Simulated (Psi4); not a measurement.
# BH2SO2 (SMILES OB(O)[S]) at UHF/STO-3G

Aim: the vertical ionisation energy of BH2SO2 at UHF/STO-3G, from 2 runs. 

Program for the calculation: Psi4 1.11.

**1. The molecule**

BH2SO2: 6 atoms, total charge 0, spin state doublet. As SMILES, `OB(O)[S]`. The shape is that of a PBE0-D4/def2-TZVP optimisation. This is one conformer, not always the lowest.

Bond lengths: O1–B2 1.365 Å, B2–O3 1.355 Å, B2–S4 1.820 Å, O1–H5 0.959 Å, O3–H6 0.962 Å. Angles: O1–B2–O3 119.9°, O1–B2–S4 121.8°, O3–B2–S4 118.3°, B2–O1–H5 115.3°, B2–O3–H6 112.1°.

**2. A single-point energy at UHF/STO-3G**

File bh2o2s.in:

```
memory 1600 mb

molecule mol {
  0 2
  O
  B 1 r2
  O 2 r3 1 a3
  S 2 r4 3 a4 1 d4
  H 1 r5 2 a5 3 d5
  H 3 r6 2 a6 1 d6

  r2 = 1.365325
  r3 = 1.355143
  a3 = 119.93493
  r4 = 1.820361
  a4 = 118.26205
  d4 = -179.99476
  r5 = 0.958904
  a5 = 115.34007
  d5 = -179.98907
  r6 = 0.962129
  a6 = 112.09256
  d6 = 0.00085
  symmetry c1
}

set {
  basis         STO-3G
  reference     uhf
  puream        true
  e_convergence 1e-09
  d_convergence 1e-08
  scf_type      pk
  maxiter       200
}

energy_value, wavefunction = energy("hf", return_wfn=True)
oeprop(wavefunction, "DIPOLE", "WIBERG_LOWDIN_INDICES", "MAYER_INDICES")
```

Run with:

```bash
$ psi4 bh2o2s.in bh2o2s.out -n 1
```

bh2o2s.out, shortened:

```text
[...]
  Running in c1 symmetry.
[...]
  Nuclear repulsion =  137.893537301991046
[...]
  Multiplicity = 2
[...]
  Nalpha       = 20
  Nbeta        = 19
[...]
    Number of basis functions: 26
[...]
   @UHF iter   1:  -566.40053460691627   -2.23078e+00   1.41007e-02 ADIIS/DIIS
[...]
   @UHF iter  14:  -566.50208141213579   -1.02318e-12   5.94203e-09 DIIS
[...]
   @S^2 Observed:                7.531444179E-01
[...]
    Orbital Energies [Eh]
    ---------------------
    Alpha Occupied:
       1A    -90.687096     2A    -20.267060     3A    -20.266352
       4A     -8.603858     5A     -7.438056     6A     -6.253626
       7A     -6.230729     8A     -6.227206     9A     -1.312109
      10A     -1.270211    11A     -0.878509    12A     -0.671169
      13A     -0.631406    14A     -0.505069    15A     -0.486470
      16A     -0.443553    17A     -0.380922    18A     -0.351497
      19A     -0.329941    20A     -0.273974
    Alpha Virtual:
      21A      0.368213    22A      0.533521    23A      0.583753
      24A      0.647382    25A      0.866386    26A      0.899639
[...]
  @UHF Final Energy:  -566.50208141213579
   => Energetics <=
    Nuclear Repulsion Energy =            137.8935373019910458
    One-Electron Energy =               -1062.3840810242031694
    Two-Electron Energy =                 357.9884623100763292
    Total Energy =                       -566.5020814121357944
  UHF NO Occupations:
  HONO-2 :   18  A 1.9995770
  HONO-1 :   19  A 1.9989035
[...]
 Multipole Moments:
 ------------------------------------------------------------------------------------
     Multipole            Electronic (a.u.)      Nuclear  (a.u.)        Total (a.u.)
 ------------------------------------------------------------------------------------
 L = 1.  Multiply by 2.5417464519 to convert [e a0] to [Debye]
 Dipole X            :         -0.0000648            0.0001107            0.0000459
 Dipole Y            :          1.3635881           -1.3324301            0.0311580
 Dipole Z            :          1.1878579           -1.7868343           -0.5989764
 Magnitude           :                                                    0.5997862
[...]
```

It took 1.6 s on 1 thread of INTEL XEON PLATINUM 8581C at 2.10GHz (Emerald Rapids), shared host; peak memory 0.18 GiB.

**3. The singlet cation: energy and forces at HF/STO-3G**

File bh2o2s.py:

```python
import psi4

psi4.set_memory('1600 MB')
psi4.set_num_threads(1)
psi4.core.set_output_file('output.dat', False)

mol = psi4.geometry("""
1 1
O
B 1 1.365325
O 2 1.355143 1 119.93493
S 2 1.820361 3 118.26205 1 -179.99476
H 1 0.958904 2 115.34007 3 -179.98907
H 3 0.962129 2 112.09256 1 0.00085
units angstrom
symmetry c1
no_reorient
no_com
""")

options = {'basis': 'STO-3G', 'puream': True, 'e_convergence': 1e-09, 'd_convergence': 1e-08, 'scf_type': 'pk'}
psi4.set_options(options)

E, wfn = psi4.gradient("hf", molecule=mol, return_wfn=True)
psi4.oeprop(wfn, "MULLIKEN_CHARGES", "MAYER_INDICES", "LOWDIN_CHARGES")
print('gradient / Eh bohr^-1')
print(E.np.round(6))
print(f'energy = {wfn.energy():.10f} Eh')
for k, v in sorted(psi4.core.scalar_variables().items()):
    print(f'{k:45s} {v:18.10f}')
```

Run with:

```bash
$ python bh2o2s.py
```

output.dat, shortened:

```text
[...]
  Running in c1 symmetry.
[...]
  Nuclear repulsion =  137.893537301991046
[...]
  Multiplicity = 1
[...]
  Nalpha       = 19
  Nbeta        = 19
[...]
    Number of basis functions: 26
[...]
   @RHF iter   1:  -566.09957545727445   -1.92982e+00   1.44169e-02 DIIS/ADIIS
[...]
   @RHF iter  13:  -566.20335044880972   -1.13687e-13   9.09639e-09 DIIS
[...]
    Orbital Energies [Eh]
    ---------------------
    Doubly Occupied:
       1A    -91.259360     2A    -20.545282     3A    -20.521118
       4A     -9.136720     5A     -7.744698     6A     -6.769806
       7A     -6.765464     8A     -6.761646     9A     -1.556853
      10A     -1.510183    11A     -1.205365    12A     -0.914263
      13A     -0.878176    14A     -0.783792    15A     -0.742853
      16A     -0.675768    17A     -0.656864    18A     -0.644792
      19A     -0.610459
[...]
  @RHF Final Energy:  -566.20335044880972
   => Energetics <=
    Nuclear Repulsion Energy =            137.8935373019910458
    One-Electron Energy =               -1048.8268513651494231
    Two-Electron Energy =                 344.7299636143486623
    Total Energy =                       -566.2033504488097151
[...]
 Multipole Moments:
 ------------------------------------------------------------------------------------
     Multipole            Electronic (a.u.)      Nuclear  (a.u.)        Total (a.u.)
 ------------------------------------------------------------------------------------
 L = 1.  Multiply by 2.5417464519 to convert [e a0] to [Debye]
 Dipole X            :          0.0000328            0.0001107            0.0001435
 Dipole Y            :          2.5473882           -1.3324301            1.2149582
 Dipole Z            :          1.8649265           -1.7868343            0.0780923
 Magnitude           :                                                    1.2174653
[...]
  -Total Gradient:
     Atom            X                  Y                   Z
    ------   -----------------  -----------------  -----------------
       1        0.000004876012     0.015238088377    -0.040713892713
       2       -0.000004981236     0.077528943953     0.041732399298
       3        0.000002599091    -0.057931429277    -0.017718516133
       4       -0.000000356315    -0.027063795962    -0.023768665219
       5       -0.000003231831    -0.028207372343     0.021450206237
       6        0.000001094279     0.020435565262     0.019018468540
[...]
```

Standard output:

```text
gradient / Eh bohr^-1
[[ 5.0000e-06  1.5238e-02 -4.0714e-02]
 [-5.0000e-06  7.7529e-02  4.1732e-02]
 [ 3.0000e-06 -5.7931e-02 -1.7719e-02]
 [-0.0000e+00 -2.7064e-02 -2.3769e-02]
 [-3.0000e-06 -2.8207e-02  2.1450e-02]
 [ 1.0000e-06  2.0436e-02  1.9018e-02]]
energy = -566.2033504488 Eh
CURRENT ENERGY                                   -566.2033504488
CURRENT REFERENCE ENERGY                         -566.2033504488
DD SOLVATION ENERGY                                 0.0000000000
HF KINETIC ENERGY                                 558.9187532271
HF POTENTIAL ENERGY                             -1125.1221036760
HF TOTAL ENERGY                                  -566.2033504488
HF VIRIAL RATIO                                     2.0130333741
NUCLEAR REPULSION ENERGY                          137.8935373020
ONE-ELECTRON ENERGY                             -1048.8268513651
PCM POLARIZATION ENERGY                             0.0000000000
PE ENERGY                                           0.0000000000
SCF ITERATION ENERGY                             -566.2033504488
SCF ITERATIONS                                     13.0000000000
SCF TOTAL ENERGY                                 -566.2033504488
TWO-ELECTRON ENERGY                               344.7299636143
```

Wall time 1.5 s (1 thread of INTEL XEON PLATINUM 8581C at 2.10GHz (Emerald Rapids), shared host); peak memory 0.18 GiB.

**4. What came out**

Level: UHF/STO-3G.

| quantity | value |
| --- | --- |
| doublet BH2SO2: total energy | -566.50208 Eh |
| doublet BH2SO2: dipole moment | 1.52 D |
| doublet BH2SO2: HOMO energy (highest over α and β) | -6.48 eV |
| doublet BH2SO2: LUMO energy (lowest over α and β) | 5.79 eV |
| doublet BH2SO2: ⟨S²⟩ | 0.753 |
| singlet cation: total energy | -566.20335 Eh |
| singlet cation: HOMO energy | -16.61 eV |
| singlet cation: LUMO energy | -7.23 eV |
| singlet cation: HOMO–LUMO gap | 9.38 eV |
| singlet cation: largest force on an atom | 4.528 eV/Å |
| vertical ionisation energy (to the singlet cation) | 8.129 eV |

In words: Removing an electron at fixed nuclei costs 8.13 eV (187 kcal/mol). Only the singlet of the ionised species was computed; a triplet could lie lower. In a minimal basis such a difference can be off by several eV, whatever the method.
